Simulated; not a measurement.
# H4OS2Sn: harmonic frequencies at the relaxed geometry, by script

At which frequencies does H4OS2Sn vibrate? Aim: harmonic frequencies at the relaxed geometry, for H4OS2Sn, run from a script. SMILES: [OH][SnH]([SH])[SH].

All numbers are computed with the Python package of the program. Level of theory: B3LYP/def2-SVP.

### Step 1. The system

Bond lengths: O1–Sn2 1.929 Å, Sn2–S3 2.389 Å, Sn2–S4 2.363 Å, O1–H5 1.034 Å, Sn2–H6 1.759 Å, S3–H7 1.426 Å, S4–H8 1.382 Å. Angles: O1–Sn2–S3 107.9°, O1–Sn2–S4 110.7°, O1–Sn2–H6 110.0°, S3–Sn2–S4 107.9°, S3–Sn2–H6 109.8°, S4–Sn2–H6 110.5°, Sn2–O1–H5 106.1°, Sn2–S3–H7 93.7°, Sn2–S4–H8 93.5°.

The script holds or builds the structure itself.

### Step 2. The script

h4os2sn.py

```python
"""Harmonic frequencies of H4OS2Sn at its relaxed geometry."""

import argparse
import logging
import sys

import dft as az
import numpy as np

logging.basicConfig(stream=sys.stdout, format="%(levelname)s:%(name)s:%(message)s")
logger = logging.getLogger("dft_job")
logger.setLevel(logging.INFO)

parser = argparse.ArgumentParser(description="Harmonic frequencies of H4OS2Sn at its relaxed geometry.")
parser.add_argument("--basis", required=True, help="basis")
parser.add_argument("--xc", required=True, help="exchange-correlation functional")
args = parser.parse_args()


def main() -> None:
    geometry_ang = [
        ("O", (-0.7211, 1.5263, -1.4594)),
        ("Sn", (-0.0684, 0.3958, -0.0394)),
        ("S", (2.2157, -0.1256, -0.5047)),
        ("S", (-1.2754, -1.6341, 0.0316)),
        ("H", (-1.7279, 1.6696, -1.2716)),
        ("H", (-0.1865, 1.2352, 1.5016)),
        ("H", (2.3541, -0.9661, 0.6386)),
        ("H", (-0.4983, -2.1583, 1.0476)),
    ]
    system = az.Crystal.molecule()
    for symbol, xyz in geometry_ang:
        system = system.atom(symbol, xyz)

    setup = system.calculation().basis(gaussian=args.basis).functional(args.xc)
    symbols = [site.symbol for site in system.cartesian_sites]
    start = np.array([site.position_ang for site in system.cartesian_sites], dtype=float)
    r = setup.relax(force_tolerance=0.003).run().report
    end = np.array(r["positions_ang"])

    logger.info("bond        before    after (A)")
    for i, j in [(0, 1), (0, 4), (1, 2), (1, 3), (1, 5), (2, 6), (3, 7)]:
        d0, d1 = (np.linalg.norm(xyz[i] - xyz[j]) for xyz in (start, end))
        print(f"{symbols[i]}{i}-{symbols[j]}{j}".ljust(10), f"{d0:8.4f} {d1:8.4f}")

    # same settings at the minimum
    minimum = az.Crystal.molecule()
    for symbol, xyz in zip(symbols, end):
        minimum = minimum.atom(symbol, xyz.tolist())
    vibrating = (
        minimum.calculation()
        .basis(gaussian=args.basis)
        .functional(args.xc)
        .phonons(temperatures=(100, 500, 100))
    )
    vib = vibrating.run().report["vibrations"]
    sums = vib["harmonic_sums"]
    modes = [m["omega_inv_cm"] for m in sums["modes_at_gamma"] if m["rigid_motion"] == "no"]
    for number, w in enumerate(modes, start=1):
        logger.info(f"mode {number:2d} {w:9.1f} 1/cm {w / 8065.544 * 1000:8.2f} meV")
    print("imaginary modes:", sum(w < 0 for w in modes), " zero-point energy:", round(sums["zero_point_energy_ev"], 4), "eV")
    logger.info("T (K)   F_vib (eV)   S_vib (meV/K)   C_vib (meV/K)")
    for row in zip(sums["temperatures_k"], sums["vibrational_free_energy_ev"], vib["entropy_ev_per_k"], vib["heat_capacity_ev_per_k"]):
        logger.info(f"{row[0]:6.1f} {row[1]:11.4f} {1000 * row[2]:13.4f} {1000 * row[3]:15.4f}")


if __name__ == "__main__":
    main()
```

### Step 3. The input behind the calls

The engine receives this input (first run):

```yaml
crystal:
  periodic: [false, false, false]
  atoms:
    - { symbol: O, position_ang: [-0.7211, 1.5263, -1.4594] }
    - { symbol: Sn, position_ang: [-0.0684, 0.3958, -0.0394] }
    - { symbol: S, position_ang: [2.2157, -0.1256, -0.5047] }
    - { symbol: S, position_ang: [-1.2754, -1.6341, 0.0316] }
    - { symbol: H, position_ang: [-1.7279, 1.6696, -1.2716] }
    - { symbol: H, position_ang: [-0.1865, 1.2352, 1.5016] }
    - { symbol: H, position_ang: [2.3541, -0.9661, 0.6386] }
    - { symbol: H, position_ang: [-0.4983, -2.1583, 1.0476] }
basis:
  gaussian:
    orbitals: def2-SVP
hamiltonian:
  xc: b3lyp
relax:
  f_tol: 0.003
```

### Step 4. The run

On the command line:

```console
$ python h4os2sn.py --basis def2-SVP --xc b3lyp
```

Log:

```text
INFO:dft_job:bond        before    after (A)
O0-Sn1       1.9288   1.9921
O0-H4        1.0341   0.9682
Sn1-S2       2.3886   2.4421
Sn1-S3       2.3627   2.4448
Sn1-H5       1.7588   1.7144
S2-H6        1.4257   1.3544
S3-H7        1.3824   1.3548
INFO:dft_job:mode  1      93.5 1/cm    11.59 meV
INFO:dft_job:mode  2     113.1 1/cm    14.02 meV
INFO:dft_job:mode  3     123.1 1/cm    15.27 meV
INFO:dft_job:mode  4     143.7 1/cm    17.81 meV
INFO:dft_job:mode  5     155.4 1/cm    19.27 meV
INFO:dft_job:mode  6     258.5 1/cm    32.05 meV
INFO:dft_job:mode  7     333.9 1/cm    41.39 meV
INFO:dft_job:mode  8     349.4 1/cm    43.32 meV
INFO:dft_job:mode  9     526.9 1/cm    65.32 meV
INFO:dft_job:mode 10     578.9 1/cm    71.77 meV
INFO:dft_job:mode 11     615.4 1/cm    76.30 meV
INFO:dft_job:mode 12     689.2 1/cm    85.45 meV
INFO:dft_job:mode 13     705.5 1/cm    87.47 meV
INFO:dft_job:mode 14     859.6 1/cm   106.58 meV
INFO:dft_job:mode 15    1917.7 1/cm   237.76 meV
INFO:dft_job:mode 16    2664.4 1/cm   330.34 meV
INFO:dft_job:mode 17    2667.8 1/cm   330.77 meV
INFO:dft_job:mode 18    3820.3 1/cm   473.66 meV
imaginary modes: 0  zero-point energy: 1.0301 eV
INFO:dft_job:T (K)   F_vib (eV)   S_vib (meV/K)   C_vib (meV/K)
INFO:dft_job: 100.0      1.0215        0.2561          0.3965
INFO:dft_job: 200.0      0.9770        0.6253          0.6836
INFO:dft_job: 300.0      0.8982        0.9414          0.8731
INFO:dft_job: 400.0      0.7903        1.2099          0.9901
INFO:dft_job: 500.0      0.6575        1.4396          1.0674
```

It took 5.2 min on 1 thread of Arm Neoverse V2, shared host; peak memory 0.3 GiB.

### Step 5. Inputs of later runs

The engine's inputs for the other runs:

Run 2, against run 1:

```diff
@@ -4,8 +4,8 @@
-    - { symbol: O, position_ang: [-0.7211, 1.5263, -1.4594] }
-    - { symbol: Sn, position_ang: [-0.0684, 0.3958, -0.0394] }
-    - { symbol: S, position_ang: [2.2157, -0.1256, -0.5047] }
-    - { symbol: S, position_ang: [-1.2754, -1.6341, 0.0316] }
-    - { symbol: H, position_ang: [-1.7279, 1.6696, -1.2716] }
-    - { symbol: H, position_ang: [-0.1865, 1.2352, 1.5016] }
-    - { symbol: H, position_ang: [2.3541, -0.9661, 0.6386] }
-    - { symbol: H, position_ang: [-0.4983, -2.1583, 1.0476] }
+    - { symbol: O, position_ang: [-1.0534396027126915, 1.554027811385282, -0.9008454144307116] }
+    - { symbol: Sn, position_ang: [0.026187573424158648, 0.3706769276215572, 0.28344970004148845] }
+    - { symbol: S, position_ang: [2.3207737578211853, 0.3266500487668907, -0.5511814373240319] }
+    - { symbol: S, position_ang: [-0.7341092224316552, -1.9520483910009234, 0.2192840451603682] }
+    - { symbol: H, position_ang: [-1.0352576157323798, 1.2669729462458226, -1.8253824011746589] }
+    - { symbol: H, position_ang: [-0.19752567784425545, 1.0941391991297675, 1.8215031837241866] }
+    - { symbol: H, position_ang: [2.46546520124067, -0.9850000425479145, -0.2462020116473784] }
+    - { symbol: H, position_ang: [-1.6998944137650325, -1.7326184996004823, 1.1436743356507382] }
@@ -17,2 +17,5 @@
-relax:
-  f_tol: 0.003
+phonons:
+  temperatures:
+    t_min: 100.0
+    t_max: 500.0
+    t_step: 100.0
```

Lines on the test bed's own set-up are left out of the output.

A comment line of the script is reworded here; the code is as run.

### Step 6. Run by run

One row for each of the 2 runs:

| run | kind of run | energy from run 2 (eV) | SCF cycles in all | CPU time (s) |
| --- | --- | --- | --- | --- |
| 1 | relaxation | 0.0000 | 264 | 170 |
| 2 | phonons | 0.0000 | 305 | 150 |

### Step 7. Path of the relaxation of run 1

Relaxation path:

| step | energy from step 1 (eV) | largest force component (eV/Å) |
| --- | --- | --- |
| 1 | 0.0000 | 3.1977 |
| 2 | -0.2261 | 1.4495 |
| 3 | -0.3139 | 1.1672 |
| 4 | -0.3533 | 0.3678 |
| 5 | -0.3573 | 0.3462 |
| 6 | -0.3810 | 0.1940 |
| 7 | -0.3839 | 0.1359 |
| 8 | -0.3951 | 0.1440 |
| 9 | -0.3921 | 0.2264 |
| 10 | -0.4034 | 0.0860 |
| 11 | -0.4087 | 0.1368 |
| 12 | -0.3947 | 1.2086 |
| 13 | -0.4145 | 0.1514 |
| 14 | -0.4202 | 0.2905 |
| 15 | -0.4276 | 0.4135 |
| 16 | -0.4486 | 0.2839 |
| 17 | -0.4416 | 0.2838 |
| 18 | -0.4550 | 0.0864 |
| 19 | -0.4642 | 0.1244 |
| 20 | -0.4347 | 1.4347 |
| 21 | -0.4697 | 0.0709 |
| 22 | -0.4715 | 0.0843 |
| 23 | -0.4683 | 0.7624 |
| 24 | -0.4764 | 0.2469 |
| 25 | -0.4792 | 0.1210 |
| 26 | -0.4816 | 0.0850 |
| 27 | -0.4843 | 0.0327 |
| 28 | -0.4843 | 0.1791 |
| 29 | -0.4855 | 0.1011 |
| 30 | -0.4837 | 0.3477 |
| 31 | -0.4867 | 0.0152 |
| 32 | -0.4867 | 0.0105 |
| 33 | -0.4867 | 0.0256 |
| 34 | -0.4868 | 0.0015 |

Step 1 is the start. Steps 9, 12, 17, 20, 23, 30 were tried and not accepted.

Before: Bond lengths: O1–Sn2 1.929 Å, Sn2–S3 2.389 Å, Sn2–S4 2.363 Å, O1–H5 1.034 Å, Sn2–H6 1.759 Å, S3–H7 1.426 Å, S4–H8 1.382 Å. Angles: O1–Sn2–S3 107.9°, O1–Sn2–S4 110.7°, O1–Sn2–H6 110.0°, S3–Sn2–S4 107.9°, S3–Sn2–H6 109.8°, S4–Sn2–H6 110.5°, Sn2–O1–H5 106.1°, Sn2–S3–H7 93.7°, Sn2–S4–H8 93.5°.

After: Bond lengths: O1–Sn2 1.992 Å, Sn2–S3 2.442 Å, Sn2–S4 2.445 Å, O1–H5 0.968 Å, Sn2–H6 1.714 Å, S3–H7 1.354 Å, S4–H8 1.355 Å. Angles: O1–Sn2–S3 108.5°, O1–Sn2–S4 112.3°, O1–Sn2–H6 102.2°, S3–Sn2–S4 105.4°, S3–Sn2–H6 115.9°, S4–Sn2–H6 112.6°, Sn2–O1–H5 112.4°, Sn2–S3–H7 92.3°, Sn2–S4–H8 92.9°.

### Step 8. Harmonic frequencies

Frequencies (cm⁻¹; negative: imaginary): 93, 113, 123, 144, 155, 259, 334, 349, 527, 579, 615, 689, 706, 860, 1918, 2664, 2668, 3820.

### Step 9. Outcome

| quantity | value |
| --- | --- |
| runs compared | 2 |
| moves of the relaxation of run 1 | 27 |
| energy gained in run 1 | 0.487 eV |
| last largest force component of run 1 | 0.0015 eV/Å |
| highest frequency | 3820 cm⁻¹ |
| imaginary modes | 0 |
| zero-point energy | 1.030 eV |

What this shows: Run 1: After 27 moves the largest shift is 1.278 Å, of atom 8 (H). So large a move can change the bonding: the results belong to the relaxed structure. All frequencies are real, so the geometry is a minimum. The values are harmonic; measured fundamentals also hold anharmonic shifts, mostly downward for stretches. The frequencies are harmonic and unscaled, in a modest basis. The result belongs to the one conformer reached from this start, and soft torsions count as harmonic oscillators.
